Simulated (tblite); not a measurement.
**IPEA1-xTB run of C2H6NSi+ (SMILES C#C[SiH2][NH3+])**

Aim: the energy change on altering one bond length of C2H6NSi+ at IPEA1-xTB, from 2 runs. 

The results are computed with tblite 0.8.0.

5 further runs of the same task are left out: 5 set aside as unsound or not needed.

### Step 1. The structure to begin with

The species is C2H6NSi+ (10 atoms), meant as a singlet with charge +1. As SMILES, `C#C[SiH2][NH3+]`. The coordinates come from a GFN2-xTB relaxation.

Bond lengths: C1–C2 1.206 Å, C2–Si3 1.833 Å, Si3–N4 1.959 Å, C1–H5 1.055 Å, Si3–H6 1.455 Å, Si3–H7 1.455 Å, N4–H8 1.021 Å, N4–H9 1.021 Å, N4–H10 1.021 Å. Some angles: C1–C2–Si3 175.6°, C2–Si3–N4 99.2°, C2–C1–H5 178.6°, C2–Si3–H6 115.8°, C2–Si3–H7 115.9°, N4–Si3–H6 100.0°, N4–Si3–H7 100.0°, Si3–N4–H8 112.1°, Si3–N4–H9 111.2°, Si3–N4–H10 111.2°.

### Step 2. Energy and forces at IPEA1-xTB

run.py reads:

```python
import json
import numpy as np
from ase import Atoms
from ase.units import Bohr
from tblite.ase import TBLite
from ase.units import kcal, mol as mol_
from ase.units import Debye

atoms = Atoms(["C", "C", "Si", "N", "H", "H", "H", "H", "H", "H"], positions=Bohr * np.array([
    [-3.255167, 2.075883, -2.927602],
    [-1.358751, 1.549557, -1.779404],
    [1.633498, 0.969940, -0.135021],
    [0.652919, -1.998707, 1.848152],
    [-4.935360, 2.495818, -3.913509],
    [2.243483, 2.721111, 1.895528],
    [3.651178, -0.114914, -1.655400],
    [2.097180, -2.640080, 2.955003],
    [-0.838283, -1.603376, 3.007915],
    [0.109321, -3.455213, 0.704358],
]))
start = atoms.get_positions()

atoms.calc = TBLite(method="IPEA1-xTB", charge=1, accuracy=0.1, spin_polarization=1.0)
print(f"Potential energy: {atoms.get_potential_energy() / (kcal / mol_):.6f} kcal/mol")
print(f"Dipole: {np.linalg.norm(atoms.get_dipole_moment()) / Debye:.4f} D")
for a, q in zip(atoms, atoms.get_charges()):
    print(f"{a.symbol}{a.index + 1} {q:+.4f}")
print("Forces (eV/angstrom):")
for a, F in zip(atoms, atoms.get_forces()):
    print(f"{a.symbol:<2} {F[0]:11.6f} {F[1]:11.6f} {F[2]:11.6f}")
json.dump(dict(energy=atoms.get_potential_energy(), forces=atoms.get_forces().tolist(), dipole=atoms.get_dipole_moment().tolist(), charges=atoms.get_charges().tolist(),
               symbols=atoms.get_chemical_symbols(), start=start.tolist(), final=atoms.positions.tolist()), open("results.json", "w"))
```

On the command line:

```
$ python run.py
```

The program printed:

```text
------------------------------------------------------------
  cycle        total energy    energy error   density error
------------------------------------------------------------
      1     -13.22033437887  -1.3509526E+01   3.7726490E-01
      2     -13.36673197503  -1.4639760E-01   1.9472851E-01
      3     -13.19993445156   1.6679752E-01   1.8020065E-01
      4     -13.35078544803  -1.5085100E-01   9.5087573E-02
      5     -13.42511039352  -7.4324945E-02   1.4153512E-02
      6     -13.42695151779  -1.8411243E-03   2.8360802E-03
      7     -13.42697656340  -2.5045610E-05   7.1952971E-04
      8     -13.42697953980  -2.9763952E-06   3.2919355E-04
      9     -13.42698048046  -9.4066189E-07   7.7003357E-05
     10     -13.42698050397  -2.3511580E-08   2.3263744E-05
     11     -13.42698050839  -4.4172701E-09   7.3530106E-06
     12     -13.42698050880  -4.1567816E-10   8.9564911E-07
------------------------------------------------------------

 total:                                   0.026 sec
Potential energy: -8425.557475 kcal/mol
Dipole: 3.9093 D
C1 +0.0222
C2 -0.0447
Si3 +0.3694
N4 -0.2169
H5 +0.1349
H6 -0.0004
H7 -0.0003
H8 +0.2501
H9 +0.2428
H10 +0.2429
Forces (eV/angstrom):
C    -0.994258    0.280357   -0.612811
C     1.892070   -0.269319    0.958556
Si   -0.364850   -0.709605    0.427098
N     0.449691    1.122119   -0.726701
H    -0.197637    0.049984   -0.115920
H    -0.123739   -0.351715   -0.642452
H    -0.507785    0.424576    0.329360
H    -0.055467   -0.202051    0.145614
H    -0.050272   -0.164344    0.131978
H    -0.047753   -0.180002    0.105278
```

It took 0.41 s on 1 thread of Intel Xeon at 2.50GHz (Skylake/Cascade Lake), shared host.

### Step 3. The distorted shape

calc.py reads:

```python
import json
import numpy as np
from tblite.interface import Calculator

symbols = ["C", "C", "Si", "N", "H", "H", "H", "H", "H", "H"]
numbers = np.array([6, 6, 14, 7, 1, 1, 1, 1, 1, 1])
positions = np.array([  # bohr
    [-2.807846, 1.957293, -3.275500],
    [-0.911430, 1.430967, -2.127302],
    [2.080819, 0.851350, -0.482920],
    [1.100240, -2.117296, 1.500254],
    [-4.488039, 2.377228, -4.261408],
    [2.690804, 2.602521, 1.547629],
    [4.098498, -0.233504, -2.003299],
    [2.544501, -2.758669, 2.607104],
    [-0.838283, -1.603376, 3.007915],
    [0.556642, -3.573803, 0.356459],
])

calculator = Calculator("IPEA1-xTB", numbers, positions, charge=1, uhf=0)
calculator.set("verbosity", 0)
calculator.set("accuracy", 0.1)
calculator.add("spin-polarization", 1.0)
result = calculator.singlepoint()

print(f"total energy: {result.get('energy') * 2625.4996:.8f} kJ/mol")
eps = np.atleast_2d(result.get("orbital-energies")) * 27.211386
occ = np.atleast_2d(result.get("orbital-occupations"))
filled = occ.sum(axis=0) if eps.shape[0] == 1 else occ[0]
homo = np.nonzero(filled > 0.5)[0].max()
print(f"HOMO {eps[0, homo]:.4f} eV")
if homo + 1 < eps.shape[1]:
    print(f"LUMO {eps[0, homo + 1]:.4f} eV, gap {eps[0, homo + 1] - eps[0, homo]:.4f} eV")
mu = result.get("dipole") * 2.541746
print(f"dipole: {np.linalg.norm(mu):.4f} D, components " + " ".join(f"{c:.4f}" for c in mu))
q = result.get("charges")
g = result.get("gradient")
print("atom     charge      dE/dx        dE/dy        dE/dz   (Eh/bohr)")
for i, s in enumerate(symbols):
    print(f"{s:<2}{i + 1:<3} {q[i]:9.4f} {g[i, 0]:12.7f} {g[i, 1]:12.7f} {g[i, 2]:12.7f}")
print(f"gradient norm {np.linalg.norm(g):.6f} Eh/bohr")
out = {k: np.asarray(result.get(k)).tolist() for k in ("energy", "gradient", "charges", "dipole", "orbital-energies", "orbital-occupations")}
out.update(symbols=symbols, positions=(positions * 0.529177210903).tolist())
json.dump(out, open("results.json", "w"))
```

On the command line:

```
$ python calc.py
```

The program printed:

```text
total energy: -35120.32492067 kJ/mol
HOMO -16.4104 eV
LUMO -11.2973 eV, gap 5.1131 eV
dipole: 4.0461 D, components 1.6018 -3.2271 1.8415
atom     charge      dE/dx        dE/dy        dE/dz   (Eh/bohr)
C 1      0.0193    0.0189458   -0.0053650    0.0117370
C 2     -0.0466   -0.0362570    0.0047749   -0.0178516
Si3      0.3631    0.0101779    0.0156579   -0.0123711
N 4     -0.2116    0.0836586   -0.0498098   -0.0565298
H 5      0.1330    0.0038100   -0.0009136    0.0021837
H 6     -0.0047    0.0023905    0.0068570    0.0127675
H 7      0.0012    0.0099884   -0.0077578   -0.0066810
H 8      0.2455    0.0061826    0.0025670   -0.0063021
H 9      0.2622   -0.1046202    0.0321028    0.0792756
H 10     0.2384    0.0057233    0.0018865   -0.0062283
gradient norm 0.184985 Eh/bohr
```

Run time: 0.35 s. Hardware: 1 thread of Intel Xeon at 2.50GHz (Skylake/Cascade Lake), shared host.

### Step 4. Results

At IPEA1-xTB:

```
                                                         quantity         value
                                        first shape: total energy  -13.42698 Eh
                            first shape: largest force on an atom    2.138 eV/Å
                                    distorted shape: total energy  -13.37663 Eh
                                     distorted shape: HOMO energy     -16.41 eV
                                     distorted shape: LUMO energy     -11.30 eV
                                   distorted shape: HOMO–LUMO gap       5.11 eV
                        distorted shape: largest force on an atom    6.949 eV/Å
energy change with the N4–H9 bond stretched from 1.021 to 1.328 Å      1.370 eV
```

**Reading.** With the N4–H9 bond stretched from 1.021 to 1.328 Å the energy rises by 1.37 eV (132 kJ/mol). The first shape isn't relaxed at this level, so the change isn't measured from a minimum. The largest force (first shape) is 2.14 eV/Å: the shape isn't a stationary point for this species at this level. Mulliken charges (first shape) run from -0.22 on N4 to +0.37 on Si3. Mulliken charges (distorted shape) run from -0.21 on N4 to +0.36 on Si3.
